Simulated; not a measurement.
# RbAl2W3: what a guessed cell relaxes into, part 2 of 2

Where does this trial cell of RbAl2W3 go when cell and atoms are let free?

DFT PBE, scalar-relativistic, plane waves, PAW. The steps go on from the part before.

## Step 4: Final relaxation

The end of the coarse run is made exact in the group found at a tolerance of 0.06 Å and reduced to its primitive cell.

Input file input.yaml:

```yaml
crystal:
  lattice:
    - [5.429096228, 0.0, 0.0]
    - [-2.714548114, 4.701735253, 0.0]
    - [0.0, 0.0, 8.3479412888]
  atoms:
    - { symbol: Rb, position: [0.0, 0.0, 0.0] }
    - { symbol: Al, position: [0.0, 0.0, 0.3329028537] }
    - { symbol: Al, position: [0.0, 0.0, 0.6670971463] }
    - { symbol: W, position: [0.5, 0.0, 0.0] }
    - { symbol: W, position: [0.0, 0.5, 0.0] }
    - { symbol: W, position: [0.5, 0.5, 0.0] }
basis:
  ecutwfc: 420
kpoints:
  mp_grid: { grid: [12, 12, 6] }
hamiltonian:
  xc: pbe
scf:
  occupations: { method: gaussian, width: 0.1 }
output:
  forces: true
  stress: true
  eigenvalues: true
relax:
  adjacent_minimum: "off"
  f_tol: 0.01
  max_steps: 80
  cell: { stress_tol: 0.05 }
```

Command:

```
dft run input.yaml --threads 1 --pin off --max-ram 2560MiB --backend cpu --events-out ev --progress --plain --runs-dir out
```

Log, cut to the lines that bear on the results:

```text
Warning: RAYON_NUM_THREADS=1 ignored (pool sized by the plan → 1); use --threads N
[...]
Pseudopotentials: kind: paw
Pseudopotential: Rb, paw, valence charge 9, recommended cutoff 420 eV (normal), Rb.paw
Pseudopotential: Al, paw, valence charge 3, recommended cutoff 420 eV (normal), Al.paw
Pseudopotential: W, paw, valence charge 14, recommended cutoff 420 eV (normal), W.paw
Functional definition: PBE
[...]
Crystal: 6 atoms, lattice volume = 213.091 Å³
Basis set: ecut = 420 eV, 4137 PW (Γ), exchange–correlation on 80×80×120 points (8 copies of the dense FFT grid, shifted against one another)
Bands: 35, of which v1, the nominal top of the filled ones, is band 29 counted from 1 (28 counted from 0)
Symmetry: 24 space group operations
Space group: P6/mmm (ITA 191), of the structure as read, at distance tolerance 6.0e-5 Å
k-points: 76 of 864
[...]
       -0.010186      -0.000000      -0.000000
       -0.000000      -0.010186      -0.000000
       -0.000000      -0.000000      -0.024003
  P = ⅓ Tr σ = -0.0148 GPa (-0.148 kbar)
--- Band table (eV; the first three rows and the last of 76) ---
[...]
--- Relaxed structure (3 steps of the walk, 3 accepted, 1 SCFs on fresh bases) ---
  F+E_penalty+E_count = -35479.08407923 eV   max|allowed force component| = 1.070e-3 eV/Å   (the final SCF, on the basis selected at the relaxed cell)
  cell:  # Å, volume = 213.0601 Å³
    - [5.432101116969393, 0.0, 0.0]
    - [-2.7160505584846963, 4.704337563221319, 0.0]
    - [0.0, 0.0, 8.337498750864306]
  atoms:
    - { symbol: Rb, position: [4.866344528884136e-37, -1.1822831094085313e-36, 0.0] }
    - { symbol: Al, position: [1.4182386436984074e-36, 5.484726906053112e-36, 0.33300114611147935] }
    - { symbol: Al, position: [1.1763116040104641e-36, 4.6313496240740214e-36, 0.6669988538885208] }
    - { symbol: W, position: [0.49999999999999994, -1.5556356702743832e-36, 0.0] }
    - { symbol: W, position: [2.7755575615628914e-17, 0.5, 0.0] }
    - { symbol: W, position: [0.5, 0.5, 0.0] }
```

Run time: 2.3 min. Hardware: 1 thread of Intel Xeon Platinum 8259CL at 2.50GHz (Skylake/Cascade Lake), shared host; peak memory 0.78 GiB.

Relaxation path:

| step | energy from step 1 (eV/cell) | largest force component (eV/Å) | pressure (GPa) | volume (Å³) |
| --- | --- | --- | --- | --- |
| 1 | 0.0000 | 0.0023 | 0.04 | 213.09 |
| 2 | 0.0000 | 0.0042 | -0.08 | 213.35 |
| 3 | -0.0002 | 0.0011 | -0.01 | 213.06 |
| 4 | -0.0002 | 0.0011 | -0.01 | 213.06 |

Step 1 is the start. Step 4 repeats the geometry before it on a plane-wave basis chosen anew for that cell, so its energy need not be comparable with the rows above.

|  | before | after | change |
| --- | --- | --- | --- |
| a (Å) | 5.429 | 5.432 | +0.1 % |
| b (Å) | 5.429 | 5.432 | +0.1 % |
| c (Å) | 8.348 | 8.337 | -0.1 % |
| volume (Å³/atom) | 35.52 | 35.51 | 0.0 % |
| shortest distance (Å) | 2.715 | 2.716 | +0.1 % |
| space group (0.01 Å) | P6/mmm | P6/mmm | same |

The run keeps the 24 symmetry operations of the start, so it could not have lowered the symmetry.

## Step 5: Variant: mp_grid.grid [4, 4, 2]

Input file input.yaml:

```yaml
crystal:
  lattice:
    - [5.432101117, 0.0, 0.0]
    - [-2.7160505585, 4.7043375632, 0.0]
    - [0.0, 0.0, 8.3374987509]
  atoms:
    - { symbol: Rb, position: [0.0, 0.0, 0.0] }
    - { symbol: Al, position: [0.0, 0.0, 0.3330011461] }
    - { symbol: Al, position: [0.0, 0.0, 0.6669988539] }
    - { symbol: W, position: [0.5, 0.0, 0.0] }
    - { symbol: W, position: [0.0, 0.5, 0.0] }
    - { symbol: W, position: [0.5, 0.5, 0.0] }
basis:
  ecutwfc: 420
kpoints:
  mp_grid: { grid: [4, 4, 2] }
hamiltonian:
  xc: pbe
scf:
  occupations: { method: gaussian, width: 0.1 }
output:
  forces: true
  eigenvalues: true
  stress: true
```

Command:

```
dft run input.yaml --threads 1 --pin off --max-ram 2560MiB --backend cpu --events-out ev --progress --plain --runs-dir out
```

Log, cut to the lines that bear on the results:

```text
Warning: RAYON_NUM_THREADS=1 ignored (pool sized by the plan → 1); use --threads N
[...]
[... 5 set-up lines as earlier in the session ...]
[...]
Crystal: 6 atoms, lattice volume = 213.060 Å³
Basis set: ecut = 420 eV, 4125 PW (Γ), exchange–correlation on 80×80×120 points (8 copies of the dense FFT grid, shifted against one another)
Bands: 35, of which v1, the nominal top of the filled ones, is band 29 counted from 1 (28 counted from 0)
[... 2 set-up lines as earlier in the session ...]
k-points: 8 of 32
[...]
SCF iter   7: F=-35479.139606 eV  HF=-35479.139606 eV  |F-HF|=2.58e-8  |Δ(HF+E_count)|=   2.56e-7  Δρ=3.06e-6  dr2=2.10e-8  ethr=1.75e-10  ⟨swp⟩=9.9  Hψ=1443  notcnv=0
[...]
SCF converged after 7 iterations
Free energy (F): -35479.139606 eV
[...]
E sigma→0 (E₀):  -35479.131803 eV
Entropy (-TS):   -0.015607 eV (-2.601 meV/atom)
Fermi energy:    5.519454 eV
[...]
--- Forces (eV/Å), atoms counted from 1 ---
  atom   1  Rb    -0.00000000     0.00000000     0.00000000
  atom   2  Al    -0.00000000    -0.00000000     0.12899912
  atom   3  Al     0.00000000     0.00000000    -0.12899912
  atom   4  W      0.00000000    -0.00000000     0.00000000
  atom   5  W      0.00000000    -0.00000000     0.00000000
  atom   6  W      0.00000000    -0.00000000     0.00000000
[...]
--- Stress (GPa, compression-positive) ---
        0.133974      -0.000000       0.000000
       -0.000000       0.133974      -0.000000
        0.000000      -0.000000       0.577300
  P = ⅓ Tr σ = 0.2817 GPa (2.817 kbar)
--- Band table (eV; the first three rows and the last of 8) ---
[...]
```

Run time: 4.7 s. Hardware: 1 thread of Intel Xeon Platinum 8259CL at 2.50GHz (Skylake/Cascade Lake), shared host; peak memory 0.48 GiB.

```
    run     ending  energy change  pressure (GPa)  gap (eV)  force (eV/Å)  cycles     time
 step 4  converged              0             0.0      0.00          0.00       -  2.3 min
variant  converged  -9.3 meV/atom             0.3      0.00          0.13       7    4.7 s
```

Changing the k-point mesh moves the energy by -9.3 meV/atom, and the largest force goes from 0.00 to 0.13 eV/Å. Sampling errors of the energy have no fixed sign. The variant is not converged in its settings.

## Step 6: Outcome

What follows sums up all 2 parts. Changes of volume or cell count from the first structure of part 1.

| quantity | value |
| --- | --- |
| symmetry at the end (tolerance 0.05 Å) | space group P6/mmm (No. 191) |
| conventional cell | a = 5.432 Å, b = 5.432 Å, c = 8.337 Å, α = 90.00°, β = 90.00°, γ = 120.00° |
| volume | 35.51 Å³/atom |
| energy over the elements | +2.96 eV/atom |
| gap on the mesh | none (metal) |

The space group P6/mmm (No. 191) is kept, and the volume per atom grows by 44.8 % from the first guess. The formation energy is positive, so the separate elements lie lower. No finished test with a distortion of lower symmetry is shown, so the end may be a saddle point. The runs treat W without spin-orbit coupling.
